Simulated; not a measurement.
# Na2In: the cost of one run

Program: an electronic-structure code. Level of theory: DFT PBE, scalar-relativistic, plane waves, PAW. These are calculated values, not measurements.

## (1) Starting point

The structure is cubic, space group Fd-3m (No. 227). Conventional cell: a = 8.091 Å, b = 8.091 Å, c = 8.091 Å, α = 90.00°, β = 90.00°, γ = 90.00°. Na (site symmetry -3m) has 6 Na at 2.86 Å as nearest neighbours. In (site symmetry -43m) has 12 Na at 3.35 Å and 4 In at 3.50 Å as nearest neighbours.

Structure file:

```cif
data_structure
_symmetry_space_group_name_H-M 'Fd-3m:1'
_symmetry_Int_Tables_number 227
_cell_length_a 8.0915
_cell_length_b 8.0915
_cell_length_c 8.0915
_cell_angle_alpha 90.000
_cell_angle_beta 90.000
_cell_angle_gamma 90.000
_cell_volume 529.76
loop_
_atom_site_label
_atom_site_type_symbol
_atom_site_symmetry_multiplicity
_atom_site_Wyckoff_symbol
_atom_site_fract_x
_atom_site_fract_y
_atom_site_fract_z
_atom_site_occupancy
Na1 Na 16 c 0.12500 0.12500 0.12500 1
In1 In 8 b 0.00000 0.00000 0.50000 1
```

(A quick probe on a coarse mesh, which set the mesh and smearing, is not shown.)

## (3) Rough relaxation on the coarse mesh

input.yaml

```yaml
crystal:
  lattice:
    - [0.0, 4.0457352984, 4.0457352984]
    - [4.0457352984, 0.0, 4.0457352984]
    - [4.0457352984, 4.0457352984, 0.0]
  atoms:
    - { symbol: Na, position: [0.625, 0.625, 0.625] }
    - { symbol: Na, position: [0.125, 0.625, 0.625] }
    - { symbol: Na, position: [0.625, 0.625, 0.125] }
    - { symbol: Na, position: [0.625, 0.125, 0.625] }
    - { symbol: In, position: [0.0, 0.0, 0.0] }
    - { symbol: In, position: [0.25, 0.25, 0.25] }
basis:
  ecutwfc: 420
kpoints:
  mp_grid: { grid: [4, 4, 4] }
hamiltonian:
  xc: pbe
scf:
  occupations: { method: gaussian, width: 0.1 }
  lower_state_search: "off"
output:
  forces: true
  stress: true
  eigenvalues: true
relax:
  adjacent_minimum: "off"
  f_tol: 0.04
  max_steps: 70
  cell: { stress_tol: 0.4 }
```

Run with:

```console
dft run input.yaml --threads 1 --pin off --max-ram 2560MiB --backend cpu --events-out ev --progress --plain --runs-dir out
```

Q: Estimate wall time and peak memory on 1 thread of Intel Xeon 6975P-C (Granite Rapids), shared host.

About 12 s, with a peak of 0.45 GiB.
